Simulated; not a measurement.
# interstitial Cu in Si: molecular dynamics, part 3 of 3

Aim: see whether the interstitial stays in its void or moves on. The start is relaxed first. Runs: 180 steps of 2 fs at constant energy, with velocities drawn for 1200 K; 200 steps of 3 fs under a Nosé-Hoover thermostat at 840 K. The host cell (diamond) has 16 atoms, cell charge +1; the extra atom is the last.

DFT PBE, plane waves, PAW, scalar-relativistic, no spin polarisation. Earlier steps stand in the parts before.

**11. Positions and forces**

Positions (Å) and forces (eV/Å):

```xyz
17
Lattice="0.000 5.430 5.430 5.430 0.000 5.430 5.430 5.430 0.000" Properties=species:S:1:pos:R:3:forces:R:3 pbc="T T T" time_fs=99.0 T=923 dE=1.1828
Si   -0.074   -0.056   -0.181   -0.045    2.343    0.818
Si    1.712    1.240    1.528   -1.692    0.414   -1.900
Si    2.982    2.714    0.207   -0.316    0.315   -0.184
Si    4.087    4.420    1.506   -0.670    0.052   -1.861
Si    3.034   -0.180    2.591   -0.126   -1.117    0.537
Si    4.022    1.605    3.557    0.939   -0.578    1.308
Si    5.489    3.086    2.553    1.569   -0.319    0.088
Si    7.095    4.119    4.127   -0.490   -0.179    0.438
Si    0.029    2.394    2.607   -1.357   -0.051   -0.227
Si    0.991    3.980    3.913    2.143   -0.080   -0.598
Si    2.742    5.506    2.940   -2.368    0.021   -0.430
Si    4.136    6.611    4.296    1.512    0.936    0.135
Si    2.702    2.777    5.047    0.286    0.770    0.366
Si    4.187    3.930    6.540    0.511   -1.274    0.328
Si    5.678    5.381    5.590    0.832    0.784   -0.479
Si    6.976    7.151    6.693   -0.852   -1.768    0.836
Cu    6.570    7.081    9.379    0.123   -0.269    0.824
17
Lattice="0.000 5.430 5.430 5.430 0.000 5.430 5.430 5.430 0.000" Properties=species:S:1:pos:R:3:forces:R:3 pbc="T T T" time_fs=201.0 T=830 dE=0.4886
Si   -0.028    0.105   -0.235    0.233   -0.699    0.268
Si    1.395    1.390    1.316    0.681   -0.417   -0.186
Si    2.986    2.867    0.135    0.528    0.242    0.027
Si    4.176    4.312    1.464    0.852    0.015   -0.349
Si    2.894    0.011    2.642   -1.787    0.072   -1.575
Si    4.042    1.482    3.774    2.034    0.672    1.097
Si    5.664    2.829    2.665   -0.633   -0.238   -1.013
Si    6.989    4.267    4.044    0.145   -1.403    0.813
Si   -0.038    2.639    2.599   -0.142    0.747   -0.523
Si    1.431    3.965    3.877   -2.585    0.459    0.624
Si    2.510    5.491    2.686    0.812    0.123   -1.372
Si    4.105    6.667    3.835   -0.023    0.676    1.990
Si    2.658    2.647    5.171   -0.091   -0.943    1.546
Si    3.872    3.930    6.700    1.705   -0.231   -0.760
Si    5.370    5.288    5.302   -1.472   -0.372   -0.071
Si    6.673    6.636    6.540    0.472    1.865    0.509
Cu    7.050    7.148    9.821   -0.728   -0.569   -1.026
17
Lattice="0.000 5.430 5.430 5.430 0.000 5.430 5.430 5.430 0.000" Properties=species:S:1:pos:R:3:forces:R:3 pbc="T T T" time_fs=300.0 T=872 dE=0.7982
Si    0.203    0.067   -0.064   -0.009   -1.373    1.024
Si    1.518    1.573    1.389   -0.889    1.488   -2.032
Si    2.857    3.219    0.018    0.337   -1.314    0.618
Si    4.293    4.252    1.653    1.087   -0.709   -1.152
Si    2.503   -0.028    2.526    1.837   -0.830    1.294
Si    3.934    1.112    4.238   -0.587   -0.664   -1.186
Si    5.298    2.283    2.806   -0.308    1.640   -1.195
Si    6.694    4.034    3.945    0.021   -0.280   -0.419
Si    0.048    3.018    2.494   -0.616   -1.014    0.158
Si    1.580    4.013    3.831   -0.376   -0.091    2.358
Si    2.732    5.580    2.676    2.025   -1.033   -0.355
Si    4.120    7.112    3.978   -0.313    1.067   -0.201
Si    2.783    2.589    5.521   -0.864    1.141   -0.794
Si    4.050    4.231    6.565   -0.165    0.293    0.124
Si    5.358    5.519    5.068    0.031   -0.070    1.267
Si    6.798    6.601    6.690   -1.650    0.776   -1.032
Cu    7.019    6.861    9.460    0.441    0.975    1.524
17
Lattice="0.000 5.430 5.430 5.430 0.000 5.430 5.430 5.430 0.000" Properties=species:S:1:pos:R:3:forces:R:3 pbc="T T T" time_fs=399.0 T=753 dE=0.5089
Si   -0.051   -0.060    0.071   -0.238    0.759   -0.681
Si    1.226    1.508    1.307    1.950   -1.451   -1.034
Si    2.721    2.974   -0.280    0.479   -1.296    0.561
Si    4.071    3.917    1.361    0.448   -0.562   -1.261
Si    2.706   -0.106    2.611   -1.383    1.690   -0.244
Si    3.884    1.242    4.066    1.100    0.624    0.379
Si    5.418    2.686    2.723    0.025   -0.829    0.881
Si    6.617    4.274    4.036    0.133   -0.316   -0.422
Si    0.108    2.966    2.543   -0.842    0.650    0.455
Si    1.456    4.285    3.927   -0.192   -0.062    0.215
Si    3.094    5.505    2.563   -0.927    0.707    0.996
Si    4.401    6.893    3.921   -0.447    0.224    1.347
Si    2.666    2.896    5.359   -0.241   -1.346   -1.279
Si    4.021    4.180    6.574    0.336   -0.733    1.698
Si    5.554    5.500    5.705   -0.216    1.250   -2.559
Si    7.004    6.838    6.788    0.095    0.941    0.813
Cu    6.964    6.718    9.485   -0.078   -0.249    0.136
17
Lattice="0.000 5.430 5.430 5.430 0.000 5.430 5.430 5.430 0.000" Properties=species:S:1:pos:R:3:forces:R:3 pbc="T T T" time_fs=501.0 T=888 dE=0.8497
Si   -0.241    0.072   -0.220   -0.355   -0.514   -0.238
Si    1.281    1.190    1.110   -0.368    1.603    1.348
Si    2.764    2.746    0.087   -0.104   -0.703   -0.939
Si    4.218    4.062    1.313   -0.187    0.130    0.176
Si    2.808    0.234    2.595    0.450    1.063    0.915
Si    4.112    1.891    3.973    0.360   -1.280   -0.917
Si    5.868    3.089    2.647   -0.729   -0.346    0.934
Si    7.090    4.421    4.207    0.398   -1.137   -0.756
Si   -0.235    2.802    2.690    2.245   -2.586    0.576
Si    1.424    3.869    3.930   -1.071    0.675    0.724
Si    2.605    5.296    2.573    2.004   -0.303   -0.554
Si    4.103    6.636    3.995   -1.585    1.105   -0.387
Si    2.828    2.974    5.577    0.221    0.016   -0.652
Si    4.273    4.293    6.861   -1.480    1.035   -0.980
Si    5.506    5.543    5.383    0.664    0.565    0.724
Si    6.944    6.906    6.718   -0.624   -0.187    0.005
Cu    6.763    6.487    9.411    0.163    0.864    0.020
17
Lattice="0.000 5.430 5.430 5.430 0.000 5.430 5.430 5.430 0.000" Properties=species:S:1:pos:R:3:forces:R:3 pbc="T T T" time_fs=600.0 T=922 dE=0.5113
Si    0.012   -0.033    0.133   -0.453    0.848    0.294
Si    1.254    1.456    1.577   -0.026   -0.063   -1.187
Si    2.464    2.603   -0.170    1.421    1.342    1.555
Si    4.098    3.815    1.241    0.304   -0.913   -0.477
Si    2.957    0.286    2.598   -0.647   -0.081    0.926
Si    4.173    1.507    4.159    0.953    0.136    0.060
Si    5.821    2.894    2.710   -2.390    0.446   -1.398
Si    6.923    4.400    3.988    1.020    0.139    0.198
Si   -0.114    2.829    2.850   -0.593    0.448   -1.087
Si    1.281    4.076    4.158    1.385    0.347   -0.261
Si    2.792    5.234    2.439   -0.488    0.120    1.300
Si    4.080    6.627    3.932   -1.309    0.791   -0.545
Si    2.829    2.883    5.570   -0.072    0.027   -2.396
Si    4.125    4.334    6.629    1.377   -0.348    1.765
Si    5.532    5.655    5.360   -0.169   -0.875   -0.239
Si    6.990    6.826    6.622   -0.205   -0.075    1.647
Cu    6.822    6.766    9.255   -0.108   -2.289   -0.155
```

Reading of run 2. Against a set 840 K the second half averages 842 K with a spread of 200 K (in equilibrium 17 atoms would scatter by about 171 K, over a far longer run). A thermostat time of 10 fs is as short as the fastest vibrations or shorter, so the thermostat can drive swings of its own. The conserved energy strays from its start by at most 1.26 meV/atom, 1.2 % of the mean kinetic energy, so a step of 3 fs is short enough over this time. The farthest move is 0.86 Å against a mean nearest distance of 2.3 Å: a large displacement, and the run is too short to tell whether atoms leave their places. The interstitial Cu17 strays up to 0.94 Å from where this run began and ends 0.64 Å from it (the host's drift taken out), so it has kept its site.

**12. What came out**

The summary covers parts 1 to 3.

```
                                     quantity                                    value
                      relaxation of the start                  7 moves, 0.666 eV lower
                                run 1: length                        180 steps of 2 fs
      run 1: temperature, first and last step                           1200 and 613 K
              run 1: temperature, second half            mean 612 K, from 475 to 718 K
         run 1: potential energy, second half  +72 meV/atom from this run's first step
    run 1: largest change of the total energy                            0.56 meV/atom
 run 1: mean square displacement, second half                    Cu 0.186, Si 0.076 Å²
                                run 2: length                        200 steps of 3 fs
      run 2: temperature, first and last step                            840 and 922 K
              run 2: temperature, second half           mean 842 K, from 442 to 1343 K
         run 2: potential energy, second half  +39 meV/atom from this run's first step
run 2: largest change of the conserved energy                            1.26 meV/atom
 run 2: mean square displacement, second half                    Cu 0.456, Si 0.177 Å²
```

What this shows: Mean temperatures of the second halves: 612 K, 842 K. In the last run: the interstitial Cu17 strays up to 0.94 Å from where this run began and ends 0.64 Å from it (the host's drift taken out), so it has kept its site. Averages from a run of 600 fs with 17 atoms are rough. The charged cell sits in a uniform background, with no correction for images. Accuracy level and mesh were kept low to afford the steps.

Wall times with 17 atoms in the input: PBE relaxation, 40 s; PBE dynamics run (2 runs), 13 to 17 min each. They ran on one thread of Intel Xeon Platinum 8488C (Sapphire Rapids). Launch command: `dft run input.yaml --threads 1 --pin off --max-ram 3072MiB --backend cpu --events-out ev --progress --plain --runs-dir out`. Each time covers all that its run computed. The machines were shared, so the times are rough. The program was a development build.
